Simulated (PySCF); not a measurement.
# C6H9FO: a tour of settings

Which settings matter for C6H9FO (`C=C(F)C/C=C\OC`)?

Programs: PySCF 2.14.0, with density-fitted response routines of our own. Each step states its level of theory. These are calculated values for one molecule in the gas phase, unless marked as measured. Atoms count from 0, in the outputs and in this text.

1 further run of the same task is left out (it didn't finish).

### Step 1. The molecule as given

17 atoms, charge 0, multiplicity 1; geometry from: GFN2-xTB.

Bonds of the start (Å): C0–C1 1.32, C1–F2 1.36, C1–C3 1.50, C3–C4 1.50, C4–C5 1.33, C5–O6 1.36, O6–C7 1.41, C0–H8 1.07, C0–H9 1.08, C3–H10 1.09, C3–H11 1.09, C4–H12 1.08, C5–H13 1.08, C7–H14 1.09, C7–H15 1.10, C7–H16 1.10.

### Step 2. Shielding tensors: PBE0/pcseg-1

The job: settings as JSON, then the geometry in Å.

```
{"job": {"kind": "nmr", "xc": "PBE0", "basis": "pcseg-1", "pop": true, "scf": {"level_shift": 2.0, "aux": "def2-universal-jfit", "max_cycle": 90}}, "charge": 0, "multiplicity": 1}
C      2.409854    -1.533777    -0.012352
C      2.099070    -0.517209     0.767368
F      3.067492     0.362010     1.128086
C      0.752804    -0.153969     1.311885
C      0.195265     1.011222     0.542735
C     -0.865306     0.932133    -0.249268
O     -1.578701    -0.217108    -0.418027
C     -2.680530    -0.121006    -1.286090
H      1.659589    -2.238475    -0.314273
H      3.414092    -1.683924    -0.366354
H      0.864113     0.122806     2.364194
H      0.079742    -1.004214     1.223488
H      0.720208     1.948615     0.627001
H     -1.224440     1.797521    -0.795241
H     -3.151328    -1.102517    -1.296164
H     -3.403428     0.623117    -0.934522
H     -2.365493     0.139758    -2.302375
```

With the program's defaults for keys left out, this is: GIAO PBE0/pcseg-1 NMR shielding, non-relativistic, gas phase.

The run is started by

```console
$ OMP_NUM_THREADS=1 python probes_run.py task.json out
```

The driver reads the jobs from task.json and runs them one after another.

Standard output (excerpt; [...] marks lines left out):

```text
final grid: 138408 points
cycle   1  E = -408.0694620062  dE =  1.434e+00  |g| = 1.298e+00  |ddm| = 3.815e+00
cycle   2  E = -408.4064917344  dE = -3.370e-01  |g| = 5.004e-01  |ddm| = 6.340e-01
cycle   3  E = -408.4641082303  dE = -5.762e-02  |g| = 3.206e-01  |ddm| = 2.761e-01
cycle   4  E = -408.4885367585  dE = -2.443e-02  |g| = 2.185e-01  |ddm| = 1.841e-01
cycle   5  E = -408.5006308627  dE = -1.209e-02  |g| = 1.522e-01  |ddm| = 1.372e-01
cycle   6  E = -408.5065617690  dE = -5.931e-03  |g| = 1.102e-01  |ddm| = 1.026e-01
cycle   7  E = -408.5096640911  dE = -3.102e-03  |g| = 8.100e-02  |ddm| = 7.855e-02
cycle   8  E = -408.5113430189  dE = -1.679e-03  |g| = 6.101e-02  |ddm| = 6.080e-02
cycle   9  E = -408.5122990530  dE = -9.560e-04  |g| = 4.626e-02  |ddm| = 4.705e-02
cycle  10  E = -408.5128452065  dE = -5.462e-04  |g| = 3.580e-02  |ddm| = 3.685e-02
[... 33 cycles left out ...]
cycle  44  E = -408.5136940275  dE = -2.138e-09  |g| = 1.002e-04  |ddm| = 5.686e-05
cycle  45  E = -408.5136940291  dE = -1.583e-09  |g| = 8.780e-05  |ddm| = 4.841e-05
cycle  46  E = -408.5136940303  dE = -1.199e-09  |g| = 7.654e-05  |ddm| = 4.144e-05
cycle  47  E = -408.5136940312  dE = -8.782e-10  |g| = 6.706e-05  |ddm| = 3.536e-05
cycle  48  E = -408.5136940318  dE = -6.653e-10  |g| = 5.889e-05  |ddm| = 3.023e-05
cycle  49  E = -408.5136940323  dE = -5.118e-10  |g| = 5.133e-05  |ddm| = 2.609e-05
cycle  50  E = -408.5136940327  dE = -3.853e-10  |g| = 4.505e-05  |ddm| = 2.239e-05
cycle  51  E = -408.5136940330  dE = -2.923e-10  |g| = 3.938e-05  |ddm| = 1.925e-05
cycle  52  E = -408.5136940332  dE = -2.187e-10  |g| = 3.449e-05  |ddm| = 1.646e-05
cycle  53  E = -408.5136940334  dE = -1.646e-10  |g| = 3.014e-05  |ddm| = 1.427e-05
level shift removed, Fock matrix diagonalised once more
converged SCF energy = -408.5136940334

GIAO shielding tensors (ppm)
atom      isotropic    diamagn.    paramagn.     s11        s22        s33       span
  0 C      104.337     258.622    -154.285     14.720    130.232    168.060    153.339
  1 C       18.322     254.092    -235.770    -88.892     66.074     77.783    166.675
  2 F      274.673     477.023    -202.350    180.022    292.433    351.563    171.540
  3 C      162.762     247.637     -84.874    146.922    154.106    187.259     40.337
  4 C       87.645     258.926    -171.281    -10.890    109.254    164.572    175.462
  5 C       45.103     253.925    -208.822    -42.744     76.947    101.106    143.850
  6 O      252.920     403.421    -150.501    149.023    294.205    315.533    166.510
  7 C      136.383     241.652    -105.269    105.750    109.815    193.583     87.833
  8 H       27.418      33.773      -6.355     25.113     26.069     31.071      5.958
  9 H       27.183      28.427      -1.244     24.659     25.319     31.573      6.914
 10 H       29.335      29.420      -0.085     25.771     27.550     34.684      8.913
 11 H       28.316      32.856      -4.540     24.710     28.988     31.251      6.541
 12 H       26.911      33.051      -6.140     24.350     26.689     29.696      5.346
 13 H       25.734      32.247      -6.514     23.179     25.406     28.615      5.436
 14 H       27.807      28.197      -0.390     23.952     25.930     33.538      9.586
 15 H       28.155      27.469       0.686     24.545     25.892     34.027      9.482
 16 H       28.092      28.641      -0.549     24.407     25.970     33.898      9.490
```

It took 26 s on 1 thread of AMD EPYC 9R45, shared host; peak memory 0.64 GiB.

It converged, yet the result is unsound: the fitting basis def2-universal-jfit is not made for Coulomb and exchange fitting here.

### Step 3. Spin-spin couplings: PBE0/6-31++G**

The job: settings as JSON, then the geometry in Å.

```
{"job": {"kind": "j", "xc": "PBE0", "basis": "6-31++G**", "scf": {"max_cycle": 78}}, "charge": 0, "multiplicity": 1}
C      1.274813    -0.811368    -0.006534
C      1.110408    -0.273604     0.405938
F      1.622703     0.191503     0.596757
C      0.398233    -0.081450     0.693987
C      0.103295     0.534936     0.287107
C     -0.457747     0.493098    -0.131863
O     -0.835133    -0.114850    -0.221136
C     -1.418000    -0.064012    -0.680342
H      0.877923    -1.184153    -0.166250
H      1.806055    -0.890796    -0.193801
H      0.457116     0.064964     1.250659
H      0.042184    -0.531229     0.647225
H      0.380990     1.030817     0.331684
H     -0.647729     0.950889    -0.420682
H     -1.667053    -0.583231    -0.685671
H     -1.800413     0.329629    -0.494362
H     -1.251346     0.073932    -1.217956
```

With the program's defaults for keys left out, this is: PBE0/6-31++G** indirect spin-spin coupling, non-relativistic, gas phase.

Standard output:

```text
final grid: 138408 points
cycle   1  E = -389.1684019743  dE =  3.285e+01  |g| = 3.475e+00  |ddm| = 5.187e+02
cycle   2  E = -364.5863343611  dE =  2.458e+01  |g| = 9.670e+00  |ddm| = 1.121e+04
cycle   3  E = -390.9450578322  dE = -2.636e+01  |g| = 8.186e-01  |ddm| = 1.126e+04
cycle   4  E = -391.0739923495  dE = -1.289e-01  |g| = 4.118e-01  |ddm| = 1.156e+02
cycle   5  E = -391.0963015335  dE = -2.231e-02  |g| = 1.547e-01  |ddm| = 1.605e+01
cycle   6  E = -391.0997290784  dE = -3.428e-03  |g| = 3.628e-02  |ddm| = 6.614e+00
cycle   7  E = -391.0999268615  dE = -1.978e-04  |g| = 9.879e-03  |ddm| = 1.910e+00
cycle   8  E = -391.0999414012  dE = -1.454e-05  |g| = 3.134e-03  |ddm| = 3.337e-01
cycle   9  E = -391.0999430083  dE = -1.607e-06  |g| = 5.438e-04  |ddm| = 1.973e-01
cycle  10  E = -391.0999430665  dE = -5.822e-08  |g| = 1.322e-04  |ddm| = 4.158e-02
cycle  11  E = -391.0999430704  dE = -3.809e-09  |g| = 3.623e-05  |ddm| = 1.352e-02
cycle  12  E = -391.0999430708  dE = -4.807e-10  |g| = 1.008e-05  |ddm| = 3.213e-03
converged SCF energy = -391.0999430708

Indirect spin-spin couplings (Hz)
  i      j    bonds     total        FC       PSO       DSO        SD
  0 C    1 C    1    -32.202   -19.385   -16.752     3.935         -
  0 C    2 F    2    146.441   155.663    -9.007    -1.815     1.599
  0 C    3 C    2     95.333    95.512    -0.062    -0.117         -
  0 C    4 C    3     14.616    14.047     0.824    -0.255         -
  0 C    5 C    4     -5.906    -6.090     0.362    -0.178         -
  0 C    6 O    5     -1.551    -1.354    -0.134    -0.064         -
  0 C    7 C    6      3.616     3.730     0.167    -0.280         -
  0 C    8 H    1   -341.610  -351.618    -4.669    14.677         -
  0 C    9 H    1   -351.838  -359.242    -7.398    14.801         -
  0 C   10 H    3     -6.663    -5.072     2.302    -3.894         -
  0 C   11 H    3     47.695    48.281    -1.696     1.110         -
  0 C   12 H    4      8.083     8.569     2.021    -2.507         -
  0 C   13 H    5     -4.256    -3.705     1.411    -1.962         -
  0 C   15 H    7     -1.123    -0.675     1.236    -1.684         -
  0 C   16 H    7     -5.876    -5.750     0.306    -0.433         -
  1 C    2 F    1   -149.752   -37.844  -112.678    10.892   -10.123
  1 C    3 C    1     56.385    61.934    -9.288     3.739         -
  1 C    4 C    2     -7.896    -8.070    -0.740     0.914         -
  1 C    5 C    3     -3.361    -4.018     0.627     0.029         -
  1 C    6 O    4      2.164     2.189     0.054    -0.079         -
  1 C    7 C    5      0.595     0.738     0.216    -0.359         -
  1 C    8 H    2    -15.348    -8.754    -6.754     0.160         -
  1 C    9 H    2     -8.394    -0.730    -6.937    -0.728         -
  1 C   10 H    2     -7.600    -7.265    -2.505     2.170         -
  1 C   11 H    2    -21.157   -19.122    -5.014     2.978         -
  1 C   12 H    3      5.414     5.465    -1.111     1.059         -
  1 C   13 H    4     -3.397    -3.695     2.090    -1.792         -
  1 C   14 H    6     -1.296    -1.051     0.748    -0.994         -
  1 C   15 H    6     -4.055    -3.764     1.349    -1.640         -
  1 C   16 H    6     -2.078    -1.923     0.586    -0.741         -
  2 F    3 C    2   -109.569   -83.755   -22.077     0.160    -3.897
  2 F    4 C    3     73.058    76.901    -4.785     0.588     0.354
  2 F    5 C    4     -8.372    -8.338     1.240    -1.582     0.308
  2 F    6 O    5    -18.013   -17.301    -2.195     0.934     0.549
  2 F    7 C    6     -0.153     0.639     1.090    -1.955     0.073
  2 F    8 H    3    187.303   208.361    -3.677   -20.096     2.716
  2 F    9 H    3    666.269   679.779   -10.512    -0.563    -2.436
  2 F   10 H    3    256.263   267.270   -13.311     3.013    -0.709
  2 F   11 H    3     69.810    93.391    -7.040   -16.991     0.450
  2 F   12 H    4     58.564    60.060    -8.853     7.570    -0.213
  2 F   13 H    5      5.220     6.709     5.223    -6.807     0.095
  2 F   14 H    7     -0.481     1.943     4.478    -6.882    -0.021
  2 F   15 H    7      1.032     3.473     4.400    -6.838    -0.003
  2 F   16 H    7      9.847    12.250     2.909    -5.416     0.103
  3 C    4 C    1     98.716   106.123   -10.596     3.189         -
  3 C    5 C    2     -3.399    -2.696    -0.975     0.271         -
  3 C    6 O    3     14.045    13.012     1.328    -0.295         -
  3 C    7 C    4     -2.475    -2.009     0.093    -0.558         -
  3 C    8 H    3     39.103    39.337    -1.168     0.934         -
  3 C    9 H    3     10.464    12.678     1.806    -4.020         -
  3 C   10 H    1   -204.434  -220.258    -2.754    18.578         -
  3 C   11 H    1   -210.473  -222.305    -7.449    19.281         -
  3 C   12 H    2      0.957     3.061    -2.239     0.135         -
  3 C   13 H    3      8.704    11.007     1.284    -3.587         -
  3 C   14 H    5      3.258     3.693     0.942    -1.378         -
  3 C   15 H    5     -3.812    -3.097     1.124    -1.839         -
  3 C   16 H    5     -4.832    -4.043     1.100    -1.889         -
  4 C    5 C    1   -145.901  -132.562   -17.314     3.975         -
  4 C    6 O    2     18.616    17.207     1.433    -0.023         -
  4 C    7 C    3     11.288    11.320     0.892    -0.924         -
  4 C    8 H    4     -0.520    -0.424     0.513    -0.609         -
  4 C    9 H    4     -1.979    -1.848     2.225    -2.356         -
  4 C   10 H    2     -9.849    -8.557    -2.702     1.410         -
  4 C   11 H    2    -16.455   -15.328    -2.483     1.356         -
  4 C   12 H    1   -297.948  -305.531   -10.405    17.989         -
  4 C   13 H    2     19.020    25.792    -5.879    -0.893         -
  4 C   14 H    4      2.783     4.205     1.949    -3.371         -
  4 C   15 H    4      0.798     2.031     1.152    -2.386         -
  4 C   16 H    4      4.312     5.645     1.087    -2.420         -
  5 C    6 O    1    -43.891   -55.107    12.950    -1.735         -
  5 C    7 C    2    -12.794   -10.683    -1.750    -0.361         -
  5 C    8 H    5     -1.048    -0.971    -0.053    -0.024         -
  5 C    9 H    5      0.496     0.968     1.350    -1.822         -
  5 C   10 H    3    -10.913    -9.187     0.666    -2.392         -
  5 C   11 H    3     39.585    41.607    -3.504     1.482         -
  5 C   12 H    2      0.937     6.500    -5.492    -0.071         -
  5 C   13 H    1   -288.752  -295.795   -12.481    19.525         -
  5 C   14 H    3     14.950    18.432     1.744    -5.225         -
  5 C   15 H    3     10.162    12.424    -2.386     0.124         -
  5 C   16 H    3      9.771    12.033    -2.273     0.011         -
  6 O    7 C    1     -0.406    -6.179     7.065    -1.291         -
  6 O    8 H    6     -2.967    -2.617     0.782    -1.133         -
  6 O    9 H    6      0.177     0.130    -0.614     0.661         -
  6 O   10 H    4      4.284     3.431     0.087     0.766         -
  6 O   11 H    4    -13.681   -13.303     2.713    -3.090         -
  6 O   12 H    3    -18.345   -21.321     0.683     2.293         -
  6 O   13 H    2    -27.060   -30.179     2.218     0.902         -
  6 O   14 H    2      7.567     7.603     0.032    -0.068         -
  6 O   15 H    2      4.717     6.229    -2.084     0.572         -
  6 O   16 H    2      4.712     6.201    -2.027     0.538         -
  7 C    8 H    7     -0.957    -0.779     0.166    -0.345         -
  7 C    9 H    7     -0.849    -0.316     1.066    -1.599         -
  7 C   10 H    5      0.720     1.594     1.794    -2.668         -
  7 C   12 H    4     -0.931     0.082     2.321    -3.334         -
  7 C   13 H    3     82.283    82.367    -1.192     1.108         -
  7 C   14 H    1   -263.774  -272.877    -5.669    14.772         -
  7 C   15 H    1   -277.257  -285.182    -7.170    15.094         -
  7 C   16 H    1   -278.653  -286.664    -7.067    15.079         -
  8 H    9 H    2      7.549    11.089    12.941   -16.482         -
  8 H   10 H    4    -10.157    -6.286     8.269   -12.140         -
  8 H   11 H    4     12.108     7.679   -12.807    17.236         -
  8 H   12 H    5     -2.634     0.333     7.832   -10.800         -
  8 H   13 H    6     -0.693     1.383     4.962    -7.038         -
  8 H   15 H    8     -4.756    -3.424     4.185    -5.518         -
  8 H   16 H    8     -4.931    -5.013    -0.501     0.583         -
  9 H   10 H    4     -1.693     3.984    10.778   -16.455         -
  9 H   11 H    4      6.425    11.343     8.150   -13.069         -
  9 H   12 H    5     -3.835    -0.768     6.608    -9.676         -
  9 H   13 H    6     -2.419    -0.080     5.871    -8.210         -
  9 H   14 H    8     -1.333     0.084     3.501    -4.918         -
  9 H   15 H    8     -2.036    -0.016     5.389    -7.409         -
  9 H   16 H    8     -0.238     0.917     2.541    -3.696         -
 10 H   11 H    2     22.045    16.374     7.813    -2.142         -
 10 H   12 H    3     10.413     9.808    -0.542     1.147         -
 10 H   13 H    4     -7.371    -2.950     9.222   -13.644         -
 10 H   14 H    6     -1.648     0.340     5.823    -7.811         -
 10 H   15 H    6     -2.463    -0.352     4.953    -7.065         -
 10 H   16 H    6     -9.348    -6.461     7.568   -10.455         -
 11 H   12 H    3     -9.066    -1.315    13.944   -21.695         -
 11 H   13 H    4     -5.467     1.755     8.449   -15.671         -
 11 H   14 H    6     -4.305    -4.278     0.101    -0.127         -
 11 H   15 H    6     -2.303    -0.560     4.747    -6.489         -
 11 H   16 H    6     -2.781    -0.875     5.244    -7.150         -
 12 H   13 H    3     -6.033    -4.392    -4.912     3.272         -
 12 H   14 H    5     -5.360    -1.010     9.077   -13.428         -
 12 H   15 H    5     -2.686     0.548     5.157    -8.391         -
 12 H   16 H    5     -2.431     0.835     5.257    -8.523         -
 13 H   14 H    4      8.283    14.058    11.990   -17.766         -
 13 H   15 H    4     18.344    16.113    -8.584    10.815         -
 13 H   16 H    4     19.906    17.968    -7.804     9.742         -
 14 H   15 H    2     -6.607    -5.385     9.524   -10.746         -
 14 H   16 H    2     -5.022    -3.745     9.405   -10.682         -
 15 H   16 H    2    -25.717   -24.889     8.891    -9.720         -
```

Wall time 26 s (1 thread of AMD EPYC 9R45, shared host); peak memory 0.88 GiB.

A normal end doesn't make this result sound: all coordinates were scaled by 0.529, as when Å and bohr are mixed up.

[end of part 1 of 2]
